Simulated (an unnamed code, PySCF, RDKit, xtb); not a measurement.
# Isomers of MoH2ClO3F, a sample narrowed down

A sample of isomers of MoH2ClO3F is drawn. Aim: find which of them has the lowest free energy at 298.15 K, then its properties. The sample is small against all isomers, and the most stable one of this formula need not be in it. One structure proposed beforehand is put among the starts (marked given), to see whether the search confirms or beats it.

The funnel: GFN2-xTB relaxations, single points with a density functional, relaxations at PBE0-D4/def2-SVP, harmonic vibrations (at GFN2-xTB), and a last energy at a higher level. All values are calculated.

3 further runs of the same task are left out: 3 set aside as unsound or not needed.

## 1. Possible bonding patterns

Isomers were drawn by moving bonds and hydrogen atoms under normal valences; this is a sample, not all of them. O–O, O–halogen and N–halogen bonds and N–N–N chains are not drawn. That gives 1 candidate.

```csv
label,SMILES,spin
c835,[O]=[Mo]([OH])([OH])([F])[Cl],singlet
```

Candidates are built by distance geometry, with a force field where one applies, in up to four conformers (letters a to d). 6 more come from a given structure, shaken or with two atoms exchanged.

## 2. First filter: tight binding

All 10 starts are relaxed the same way. One of them, c284 (given structure with two atoms exchanged), in full:

start.xyz

```xyz
8
c284
Cl    -1.089700     2.625000     0.073900
F      1.498100     0.197100     0.000900
Mo    -0.413900     0.124200    -0.830100
O     -0.450200    -0.312100     1.261400
O      0.617800     1.845000    -0.556500
O     -1.128700    -1.577100     0.102100
H      2.213300    -0.513000     0.240800
H     -1.154500    -2.446200    -0.348400
```

The run is started by

```console
xtb start.xyz --gfn 2 --opt
```

Standard output, cut to the lines that bear on the results:

```text
* xtb version 6.7.1
[...]
          :  # basis functions                  38          :
[...]
          :  # electrons                        40          :
[...]
          :  Hamiltonian                  GFN2-xTB          :
[...]
          :  net charge                          0          :
          :  unpaired electrons                  0          :
[...]
   *** convergence criteria satisfied after 29 iterations ***
[...]
   *** GEOMETRY OPTIMIZATION CONVERGED AFTER 47 ITERATIONS ***
[...]
   *** convergence criteria satisfied after 3 iterations ***
[...]
         ::                     SUMMARY                     ::
         :::::::::::::::::::::::::::::::::::::::::::::::::::::
         :: total energy             -24.676855952814 Eh    ::
         :: gradient norm              0.000562336842 Eh/a0 ::
         :: HOMO-LUMO gap              4.384194165738 eV    ::
         ::.................................................::
         :: SCC energy               -24.772165295674 Eh    ::
         :: -> isotropic ES            0.166201222517 Eh    ::
         :: -> anisotropic ES         -0.002852464547 Eh    ::
         :: -> anisotropic XC         -0.001989687381 Eh    ::
         :: -> dispersion             -0.006190266837 Eh    ::
         :: repulsion energy           0.095309342859 Eh    ::
         :: add. restraining           0.000000000000 Eh    ::
         :: total charge              -0.000000000000 e     ::
         :::::::::::::::::::::::::::::::::::::::::::::::::::::
[...]
        20        2.0000           -0.4593571             -12.4997 (HOMO)
        21                         -0.2982409              -8.1155 (LUMO)
[...]
     #   Z          covCN         q      C6AA      α(0)
     1  17          0.839    -0.093   101.983    15.449
     2   9          0.767    -0.405    13.583     4.353
     3  42          3.304     1.145   334.218    43.985
     4   8          0.814    -0.558    25.139     6.721
     5   8          0.804    -0.485    23.480     6.495
     6   8          1.609    -0.452    21.912     6.318
     7   1          0.768     0.464     0.388     0.981
     8   1          0.806     0.384     0.514     1.126
[...]
     #   Z sym  total        # sym  WBO       # sym  WBO       # sym  WBO
 ---------------------------------------------------------------------------
     1  17      1.558 --     3      1.303
     2   9      0.917 --     7      0.657     3      0.177
     3  42      6.843 --     5      2.068     4      1.888     6      1.329
                             1      1.303     2      0.177
     4   8      2.284 --     3      1.888     5      0.116
     5   8      2.363 --     3      2.068     4      0.116
     6   8      2.367 --     3      1.329     8      0.804
     7   1      0.785 --     2      0.657
     8   1      0.852 --     6      0.804
 ---------------------------------------------------------------------------
[...]
molecular dipole:
                 x           y           z       tot (Debye)
 q only:       -1.096      -1.045       0.153
   full:       -1.494      -1.228       0.226       4.949
molecular quadrupole (traceless):
[...]
          | TOTAL ENERGY              -24.676855952814 Eh   |
          | GRADIENT NORM               0.000562336842 Eh/α |
          | HOMO-LUMO GAP               4.384194165738 eV   |
           -------------------------------------------------
[...]
```

## 3. What the search left

10 of the 10 relaxations converged; 4 ended on a minimum already found. 6 distinct structures remain:

```
label    start                    SMILES after     spin  energy (kcal/mol)           note
 c746  altered   [O]=[Mo]([OH])([OH])([F])[Cl]  singlet                0.0               
c835a    given   [O]=[Mo]([OH])([OH])([F])[Cl]  singlet                0.1               
 c599  altered  [OH][MoH]1([F])([Cl])[O][O]1 ‡  singlet               29.8               
 c284  altered   [FH].[O][Mo]([O])([OH])[Cl] ‡  singlet               36.2  loosely bound
 c552  altered    [OH][O][Mo]([OH])([F])[Cl] ‡  singlet               59.8               
 c748  altered    [OH][O][Mo]([OH])([F])[Cl] ‡  triplet               90.7
```

‡ marks the bonded skeleton alone, with all bonds drawn single: no Lewis structure was assigned that passes a check against the bond lengths.

GFN2-xTB has no spin polarisation, so it can't rank spin states and is rough for open shells.

## 4. Screening with a density functional

A choice of the minima (the low ones first, few conformers of a pattern, up to a cap) and the lowest that fell apart get a single point at r2SCAN-D4/def2-SVP on the tight-binding geometry, and one at HF/STO-3G for comparison. The lowest singlets are also tried as triplets at the same geometry (label ending in t). The first, c835a:

input.yaml

```yaml
crystal:
  periodic: [false, false, false]
  atoms:
    - symbol: Cl
      position_ang: [-1.786349, 1.491056, -0.625246]
    - symbol: F
      position_ang: [0.832283, 1.869805, 0.002362]
    - symbol: Mo
      position_ang: [-0.075765, 0.308286, 0.174413]
    - symbol: O
      position_ang: [-0.332813, 0.382291, 1.795350]
    - symbol: O
      position_ang: [1.469858, -0.433852, -0.279842]
    - symbol: O
      position_ang: [-0.937516, -1.143200, -0.290075]
    - symbol: H
      position_ang: [2.407261, -0.632100, -0.316103]
    - symbol: H
      position_ang: [-1.484757, -1.899385, -0.516760]
basis:
  gaussian:
    orbitals: def2-SVP
hamiltonian:
  xc: r2scan
  dispersion: d4
scf:
  lower_state_search: off
output:
  orbitals: {seedname: orbitals}
```

The run is started by

```console
dft run input.yaml --threads 2 --pin off --max-ram 5220MiB --events-out events.jsonl --progress --plain --runs-dir runs
```

Standard output, cut to the lines that bear on the results:

```text
Warning: RAYON_NUM_THREADS=2 ignored (pool sized by the plan → 2); use --threads N
Functional definition: r2SCAN
  name "r2SCAN"
[...]
1191 factors; their error is unknown
[...]
mean field -23259.20822595 eV, -854.7601366461 hartree, gradient 9.6e-6 eV, S^2 0.000000; 0 other end points of the search recorded, 0 dependent functions left out
reference -23259.20825245 eV, -854.7601376198 hartree; 33, 33 occupied and 82, 82 virtual orbitals, 1191 factors
Total energy: -23259.26267708 eV, -854.7621376881 hartree
Checks for a lower state left out: stability, starts, cluster_reference, orbital_swaps, neighbouring_geometries, increment
```

It took 3.6 s on 2 threads of Arm Neoverse V1, shared host; peak memory 0.15 GiB.

Relative energies in kcal/mol, each column from its lowest structure that stays in one piece:

| label | SMILES | spin | GFN2-xTB | HF/STO-3G | r2SCAN-D4/def2-SVP |
| --- | --- | --- | --- | --- | --- |
| c746 | [O]=[Mo]([OH])([OH])([F])[Cl] | singlet | 0.0 | 0.0 | 0.0 |
| c835a | [O]=[Mo]([OH])([OH])([F])[Cl] | singlet | 0.1 | 0.4 | 0.1 |
| c284 | [FH].[O][Mo]([O])([OH])[Cl] ‡ | singlet | 36.2 | 20.9 | 5.8 |
| c746t | [O]=[Mo]([OH])([OH])([F])[Cl] | triplet | – | – | 92.8 |
| c599 | [OH][MoH]1([F])([Cl])[O][O]1 ‡ | singlet | 29.8 | 72.7 | 103.9 |
| c284t | [FH].[O][Mo]([O])([OH])[Cl] ‡ | triplet | – | – | 115.2 |

‡ marks the bonded skeleton alone, with all bonds drawn single: no Lewis structure was assigned that passes a check against the bond lengths.

## 5. Third filter: density-functional geometries

The first, c835a:

input.yaml

```yaml
crystal:
  periodic: [false, false, false]
  atoms:
    - {symbol: Cl, position_ang: [-1.786349, 1.491056, -0.625246]}
    - {symbol: F, position_ang: [0.832283, 1.869805, 0.002362]}
    - {symbol: Mo, position_ang: [-0.075765, 0.308286, 0.174413]}
    - {symbol: O, position_ang: [-0.332813, 0.382291, 1.795350]}
    - {symbol: O, position_ang: [1.469858, -0.433852, -0.279842]}
    - {symbol: O, position_ang: [-0.937516, -1.143200, -0.290075]}
    - {symbol: H, position_ang: [2.407261, -0.632100, -0.316103]}
    - {symbol: H, position_ang: [-1.484757, -1.899385, -0.516760]}
basis:
  gaussian: {orbitals: def2-SVP}
relax: {f_tol: 0.006}
hamiltonian: {xc: pbe0, dispersion: d4}
scf: {lower_state_search: off}
```

The run is started by

```console
dft run input.yaml --threads 2 --pin off --max-ram 5220MiB --events-out events.jsonl --progress --plain --runs-dir runs
```

Standard output, cut to the lines that bear on the results:

```text
Warning: RAYON_NUM_THREADS=2 ignored (pool sized by the plan → 2); use --threads N
[...]
Functional definition: PBE0
  name "PBE0"
[...]
1210 factors; integrals over basis functions are off by at most 1.9e-4 eV
[...]
mean field -23248.81058543 eV, -854.3780304047 hartree, gradient 5.6e-6 eV, S^2 0.000000; 0 other end points of the search recorded, 0 dependent functions left out
[...]
reference -23248.81064031 eV, -854.3780324217 hartree; 33, 33 occupied and 82, 82 virtual orbitals, 1210 factors
relax step   1: F+E_penalty+E_count = -23249.00750576 eV  Δ(F+E_penalty+E_count) = +0.000e0 eV  max|allowed force component| = 3.028e0 eV/Å  Δτ_max = 0.0000 Å  (18 SCF iters, accepted)
[...]
relax step   7: F+E_penalty+E_count = -23249.59244564 eV  Δ(F+E_penalty+E_count) = -2.964e-2 eV  max|allowed force component| = 2.060e-1 eV/Å  Δτ_max = 0.0481 Å  (25 SCF iters, accepted)
[...]
Total energy: -23249.68848185 eV, -854.4102925031 hartree
Atom 0 at    -1.775587     1.579309    -0.671616 Å, force     0.000085    -0.001098    -0.000072 eV/Å
Atom 1 at     1.012009     1.698478    -0.079918 Å, force     0.000642    -0.001406     0.000355 eV/Å
Atom 2 at    -0.141628     0.273049     0.283953 Å, force    -0.000069     0.000836     0.001556 eV/Å
Atom 3 at    -0.214657     0.383381     1.925178 Å, force    -0.000097    -0.000106    -0.001334 eV/Å
Atom 4 at     1.355553    -0.717758    -0.297845 Å, force    -0.000622     0.000703    -0.000168 eV/Å
Atom 5 at    -1.108335    -1.268442    -0.008863 Å, force    -0.000876     0.000806     0.000393 eV/Å
Atom 6 at     2.167780    -0.201324    -0.399357 Å, force     0.000234     0.000367    -0.000460 eV/Å
Atom 7 at    -1.202932    -1.803793    -0.807431 Å, force     0.000703    -0.000103    -0.000270 eV/Å
Dipole moment:     0.118591    -0.447659    -0.405941 e Å
Checks for a lower state left out: stability, starts, cluster_reference, orbital_swaps, neighbouring_geometries, increment
```

Run time: 82 s. Hardware: 2 threads of Arm Neoverse V1, shared host; peak memory 0.24 GiB.

Energy change by step (eV): 0.0000, -0.3771, -0.4040, -0.4516, -0.4710, -0.5553, -0.5849, -0.5689, -0.6257, -0.6402, -0.6286, -0.6513, -0.6571, -0.6637, -0.6717, -0.6751, -0.6786, -0.6797, -0.6804, -0.6808, -0.6805, -0.6809, -0.6809, -0.6809.

After the run. Bond lengths: Cl1–Mo3 2.300 Å, F2–Mo3 1.870 Å, Mo3–O4 1.647 Å, Mo3–O5 1.887 Å, Mo3–O6 1.843 Å, O5–H7 0.968 Å, O6–H8 0.966 Å. Some angles: Cl1–Mo3–F2 85.7°, Cl1–Mo3–O4 110.2°, Cl1–Mo3–O5 137.2°, Cl1–Mo3–O6 92.1°, F2–Mo3–O4 99.8°, F2–Mo3–O5 81.4°, F2–Mo3–O6 158.5°, O4–Mo3–O5 112.2°, O4–Mo3–O6 101.0°, O5–Mo3–O6 85.9°.

## 6. The relaxed candidates

| label | spin | r2SCAN-D4/def2-SVP (kcal/mol) | PBE0-D4/def2-SVP, relaxed (kcal/mol) | time | note |
| --- | --- | --- | --- | --- | --- |
| c746 | singlet | 0.0 | 0.0 | 66 s |  |
| c835a | singlet | 0.1 | 1.3 | 82 s |  |
| c284 | singlet | 5.8 | 2.1 | 1.9 min | fell apart ([FH].[O][Mo]([O])([OH])[Cl] ‡) |

‡ marks the bonded skeleton alone, with all bonds drawn single: no Lewis structure was assigned that passes a check against the bond lengths.

c746: Bond lengths: Cl1–Mo3 2.400 Å, F2–Mo3 1.840 Å, Mo3–O4 1.645 Å, Mo3–O5 1.847 Å, Mo3–O6 1.847 Å, O5–H7 0.966 Å, O6–H8 0.966 Å. Some angles: Cl1–Mo3–F2 142.6°, Cl1–Mo3–O4 109.1°, Cl1–Mo3–O5 79.5°, Cl1–Mo3–O6 79.5°, F2–Mo3–O4 108.3°, F2–Mo3–O5 92.6°, F2–Mo3–O6 92.6°, O4–Mo3–O5 102.3°, O4–Mo3–O6 102.3°, O5–Mo3–O6 151.9°.

c835a: Bond lengths: Cl1–Mo3 2.300 Å, F2–Mo3 1.870 Å, Mo3–O4 1.647 Å, Mo3–O5 1.887 Å, Mo3–O6 1.843 Å, O5–H7 0.968 Å, O6–H8 0.966 Å. Some angles: Cl1–Mo3–F2 85.7°, Cl1–Mo3–O4 110.2°, Cl1–Mo3–O5 137.2°, Cl1–Mo3–O6 92.1°, F2–Mo3–O4 99.8°, F2–Mo3–O5 81.4°, F2–Mo3–O6 158.5°, O4–Mo3–O5 112.2°, O4–Mo3–O6 101.0°, O5–Mo3–O6 85.9°.

c284: Bond lengths: Cl1–Mo3 2.263 Å, Mo3–O4 1.687 Å, Mo3–O5 1.662 Å, Mo3–O6 1.840 Å, F2–H7 0.940 Å, O6–H8 0.980 Å. Angles: Cl1–Mo3–O4 109.2°, Cl1–Mo3–O5 110.2°, Cl1–Mo3–O6 110.9°, O4–Mo3–O5 109.0°, O4–Mo3–O6 107.9°, O5–Mo3–O6 109.6°, Mo3–O6–H8 113.2°.

## 7. Are they minima? Harmonic frequencies

The lowest few in one piece go on as finalists (c284 drops out). In this search the thermal terms come from GFN2-xTB at its own nearest minimum. The first, c835a:

start.xyz

```xyz
8
c835a
Cl    -1.775587     1.579309    -0.671616
F      1.012009     1.698478    -0.079918
Mo    -0.141628     0.273049     0.283953
O     -0.214657     0.383381     1.925178
O      1.355553    -0.717758    -0.297845
O     -1.108335    -1.268442    -0.008863
H      2.167780    -0.201324    -0.399357
H     -1.202932    -1.803793    -0.807431
```

The run is started by

```console
xtb start.xyz --gfn 2 --ohess tight
```

Standard output, cut to the lines that bear on the results:

```text
* xtb version 6.7.1
[...]
          :  # basis functions                  38          :
[...]
          :  # electrons                        40          :
[...]
          :  Hamiltonian                  GFN2-xTB          :
[...]
          :  net charge                          0          :
          :  unpaired electrons                  0          :
[...]
   *** convergence criteria satisfied after 17 iterations ***
[...]
   *** GEOMETRY OPTIMIZATION CONVERGED AFTER 24 ITERATIONS ***
[...]
   *** convergence criteria satisfied after 3 iterations ***
[...]
         ::                     SUMMARY                     ::
         :::::::::::::::::::::::::::::::::::::::::::::::::::::
         :: total energy             -24.734465859932 Eh    ::
         :: gradient norm              0.000544646942 Eh/a0 ::
         :: HOMO-LUMO gap              4.099892509096 eV    ::
         ::.................................................::
         :: SCC energy               -24.819309219475 Eh    ::
         :: -> isotropic ES            0.164272689653 Eh    ::
         :: -> anisotropic ES         -0.002806740335 Eh    ::
         :: -> anisotropic XC         -0.003692871113 Eh    ::
         :: -> dispersion             -0.006501166236 Eh    ::
         :: repulsion energy           0.084843359543 Eh    ::
         :: add. restraining           0.000000000000 Eh    ::
         :: total charge               0.000000000000 e     ::
         :::::::::::::::::::::::::::::::::::::::::::::::::::::
[...]
        20        2.0000           -0.4470998             -12.1662 (HOMO)
        21                         -0.2964314              -8.0663 (LUMO)
[...]
     #   Z          covCN         q      C6AA      α(0)
     1  17          0.842    -0.188   105.001    15.676
     2   9          0.739    -0.358    13.010     4.260
     3  42          3.986     1.268   320.302    36.810
     4   8          0.804    -0.460    22.940     6.420
     5   8          1.609    -0.497    22.850     6.452
     6   8          1.610    -0.503    22.978     6.470
     7   1          0.806     0.368     0.547     1.162
     8   1          0.806     0.370     0.543     1.158
[...]
          | TOTAL ENERGY              -24.734465860043 Eh   |
          | TOTAL ENTHALPY            -24.694182681449 Eh   |
          | TOTAL FREE ENERGY         -24.737284418076 Eh   |
          | GRADIENT NORM               0.000544296571 Eh/α |
[...]
```

## 8. Thermal terms of the finalists

As xtb prints them, at 298.15 K, with its own treatment of low modes:

| label | SMILES | spin | lowest mode (cm⁻¹) | zero-point (kcal/mol) | G − E (kcal/mol) |
| --- | --- | --- | --- | --- | --- |
| c746 | [O]=[Mo]([OH])([OH])([F])[Cl] | singlet | 88 | 19.4 | -1.6 |
| c835a | [O]=[Mo]([OH])([OH])([F])[Cl] | singlet | 83 | 19.2 | -1.8 |

## 9. Last filter: a higher level

Single points at CCSD(T)/def2-SVP + MP2/def2-TZVPP - MP2/def2-SVP on the refined geometries decide the order.

c746, CCSD(T)/def2-SVP:

input.yaml

```yaml
crystal:
  periodic: [false, false, false]
  atoms:
    - {symbol: Cl, position_ang: [-1.025045, 1.735151, -0.090800]}
    - {symbol: F, position_ang: [1.203909, -1.528733, -0.825426]}
    - {symbol: Mo, position_ang: [0.175651, -0.332043, 0.121894]}
    - {symbol: O, position_ang: [0.032673, -0.882256, 1.665373]}
    - {symbol: O, position_ang: [1.563947, 0.878139, 0.263874]}
    - {symbol: O, position_ang: [-1.389317, -0.931690, -0.654988]}
    - {symbol: H, position_ang: [1.548224, 1.815063, 0.027367]}
    - {symbol: H, position_ang: [-2.063137, -0.398292, -1.097122]}
basis:
  gaussian: {orbitals: def2-SVP}
correlation: {method: ccsd_t, frozen_orbitals: {Cl: 5, O: 1, F: 1, Mo: 0, H: 0}}
```

The run is started by

```console
dft run input.yaml --threads 2 --pin off --max-ram 5220MiB --events-out events.jsonl --progress --plain --runs-dir runs
```

Standard output, cut to the lines that bear on the results:

```text
Warning: RAYON_NUM_THREADS=2 ignored (pool sized by the plan → 2); use --threads N
Functional definition: HF
  name "HF"
[...]
1108 factors; integrals over basis functions are off by at most 9.4e-4 eV
[...]
mean field -23180.72338483 eV, -851.8758719339 hartree, gradient 6.5e-6 eV, S^2 0.000000; 1 other end points of the search recorded, 0 dependent functions left out
9 core orbitals not correlated: weight in the atoms' cores, before any rotation towards them, 1.000 or more for the frozen orbitals, at most 0.000 for the correlated occupied ones
reference -23180.72338483 eV, -851.8758719339 hartree; 24, 24 occupied and 82, 82 virtual orbitals, 1108 factors
second order -36.86383197 eV of doubles, -0.00000000 eV of singles
cycle   1  -32.84178449 eV  change     4.0e0 eV  update   3.3e-1
[...]
cycle  14  -35.25189240 eV  change    4.7e-5 eV  update   1.3e-5
perturbative correction -1.65419843 eV, -0.0607906709 hartree
Total energy: -23217.62947566 eV, -853.2321457559 hartree
```

Wall time 37 s (2 threads of Arm Neoverse V1, shared host); peak memory 0.74 GiB.

## 10. c746 at MP2/def2-TZVPP

Changes to input.yaml since step 9:

```diff
@@ -12,3 +12,3 @@
 basis:
-  gaussian: {orbitals: def2-SVP}
-correlation: {method: ccsd_t, frozen_orbitals: {Cl: 5, O: 1, F: 1, Mo: 0, H: 0}}
+  gaussian: {orbitals: def2-TZVPP}
+correlation: {method: mp2, frozen_orbitals: {Cl: 5, O: 1, F: 1, Mo: 0, H: 0}}
```

The run is started by

```console
dft run input.yaml --threads 2 --pin off --max-ram 5220MiB --events-out events.jsonl --progress --plain --runs-dir runs
```

Standard output:

```text
Warning: RAYON_NUM_THREADS=2 ignored (pool sized by the plan → 2); use --threads N
[... 2 set-up lines as earlier in the session ...]
  exchange = exact_x
  correlation = 0
1627 factors; integrals over basis functions are off by at most 1.3e-3 eV
mean field evaluation 1: about -23183.1617 eV, gradient 9.0e1 eV
mean field evaluation 2: about -23183.5356 eV, gradient 9.0e1 eV
mean field evaluation 4: about -23196.9192 eV, gradient 1.7e1 eV
mean field evaluation 8: about -23197.4275 eV, gradient 1.7e0 eV
mean field evaluation 16: about -23197.4379 eV, gradient 2.0e-6 eV
mean field -23197.43790673 eV, -852.4901192840 hartree, gradient 2.1e-6 eV, S^2 0.000000; 0 other end points of the search recorded, 0 dependent functions left out
9 core orbitals not correlated: weight in the atoms' cores, before any rotation towards them, 1.000 or more for the frozen orbitals, at most 0.000 for the correlated occupied ones
reference -23197.43790673 eV, -852.4901192840 hartree; 24, 24 occupied and 217, 217 virtual orbitals, 1627 factors
second order -48.64322264 eV of doubles, -0.00000000 eV of singles
Total energy: -23246.08112937 eV, -854.2777247446 hartree
```

Run time: 9.3 s. Hardware: 2 threads of Arm Neoverse V1, shared host; peak memory 0.67 GiB.

(Continued in part 2 of 2.)
